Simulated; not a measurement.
# CsBa3: one candidate structure

Where does CsBa3 go from the start given, AlF3 type (R-3c, No. 167)?

Computed with an electronic-structure code (DFT PBE, scalar-relativistic, plane waves, PAW, unless a step's input says otherwise).

**1. Starting point**

Symmetry: R-3c, No. 167, trigonal system. The conventional cell has a = 8.991 Å, b = 8.991 Å, c = 22.695 Å, α = 90.00°, β = 90.00°, γ = 120.00°. Around Cs (site symmetry -3) lie 6 Ba at 3.28 Å. Ba (site symmetry 2) has 2 Cs at 3.28 Å as nearest neighbours.

As a file:

```
Cs Ba
1.0
     4.49532    2.59538    7.56511
    -4.49532    2.59538    7.56511
     0.00000   -5.19075    7.56511
Cs Ba
2 6
Cartesian
  0.0000 0.0000 11.3477
  0.0000 0.0000 0.0000
  -0.6518 -2.5954 9.4564
  2.5736 0.7332 9.4564
  -1.9218 1.8622 9.4564
  0.6518 2.5954 13.2389
  -2.5736 -0.7332 13.2389
  1.9218 -1.8622 13.2389
```

**2. Quick check of gap, pressure and forces**

Input file input.yaml:

```yaml
crystal:
  lattice:
    - [4.4953234173, 2.5953761849, 7.5651070925]
    - [-4.4953234173, 2.5953761849, 7.5651070925]
    - [0.0, -5.19075237, 7.5651070925]
  atoms:
    - { symbol: Cs, position: [0.5, 0.5, 0.5] }
    - { symbol: Cs, position: [0.0, 0.0, 0.0] }
    - { symbol: Ba, position: [0.1775, 0.3225, 0.75] }
    - { symbol: Ba, position: [0.75, 0.1775, 0.3225] }
    - { symbol: Ba, position: [0.3225, 0.75, 0.1775] }
    - { symbol: Ba, position: [0.8225, 0.6775, 0.25] }
    - { symbol: Ba, position: [0.25, 0.8225, 0.6775] }
    - { symbol: Ba, position: [0.6775, 0.25, 0.8225] }
basis:
  ecutwfc: 420
kpoints:
  mp_grid: { grid: [3, 3, 3] }
hamiltonian:
  xc: pbe
scf:
  occupations: { method: gaussian, width: 0.1 }
  lower_state_search: "off"
output:
  forces: true
  stress: true
  eigenvalues: true
```

On the command line:

```sh
$ dft run input.yaml --threads 1 --pin off --max-ram 2560MiB --backend cpu --events-out ev --progress --plain --runs-dir out
```

The log of the run, cut to the lines that bear on the results:

```text
Warning: RAYON_NUM_THREADS=1 ignored (pool sized by the plan → 1); use --threads N
[...]
Pseudopotentials: kind: paw
Pseudopotential: Cs, paw, valence charge 9, recommended cutoff 420 eV (normal), Cs.paw
Pseudopotential: Ba, paw, valence charge 10, recommended cutoff 420 eV (normal), Ba.paw
Functional definition: PBE
[...]
Crystal: 8 atoms, lattice volume = 529.575 Å³
Basis set: ecut = 420 eV, 10339 PW (Γ), exchange–correlation on 128×128×128 points (8 copies of the dense FFT grid, shifted against one another)
Bands: 47, of which v1, the nominal top of the filled ones, is band 39 counted from 1 (38 counted from 0)
Symmetry: 12 space group operations
Space group: R-3c (ITA 167), of the structure as read, at distance tolerance 8.1e-5 Å
[...]
Entropy (-TS):   -0.097975 eV (-12.247 meV/atom)
Fermi energy:    5.031527 eV
[...]
--- Forces (eV/Å), atoms counted from 1 ---
  atom   1  Cs     0.00000000     0.00000000    -0.00000000
  atom   2  Cs     0.00000000    -0.00000000    -0.00000000
  atom   3  Ba    -0.44831655     0.00000000     0.00000000
  atom   4  Ba     0.22415828    -0.38825352    -0.00000000
  atom   5  Ba     0.22415828     0.38825352     0.00000000
  atom   6  Ba     0.44831655     0.00000000     0.00000000
  atom   7  Ba    -0.22415828     0.38825352     0.00000000
  atom   8  Ba    -0.22415828    -0.38825352    -0.00000000
[...]
--- Stress (GPa, compression-positive) ---
        1.010022       0.000000       0.000000
        0.000000       1.010022      -0.000000
        0.000000      -0.000000       1.079392
  P = ⅓ Tr σ = 1.0331 GPa (10.331 kbar)
--- Band table (eV; the first three rows and the last of 6) ---
[...]
```

Wall time 12 s (1 thread of Arm Neoverse V2, shared host); peak memory 0.69 GiB.

Read-out: pressure 1.0 GPa, largest force 0.45 eV/Å, gap on this mesh none (metal). Stress or forces are large, so a loose relaxation on a coarse mesh comes first.

(Part 1 of 3 ends here.)
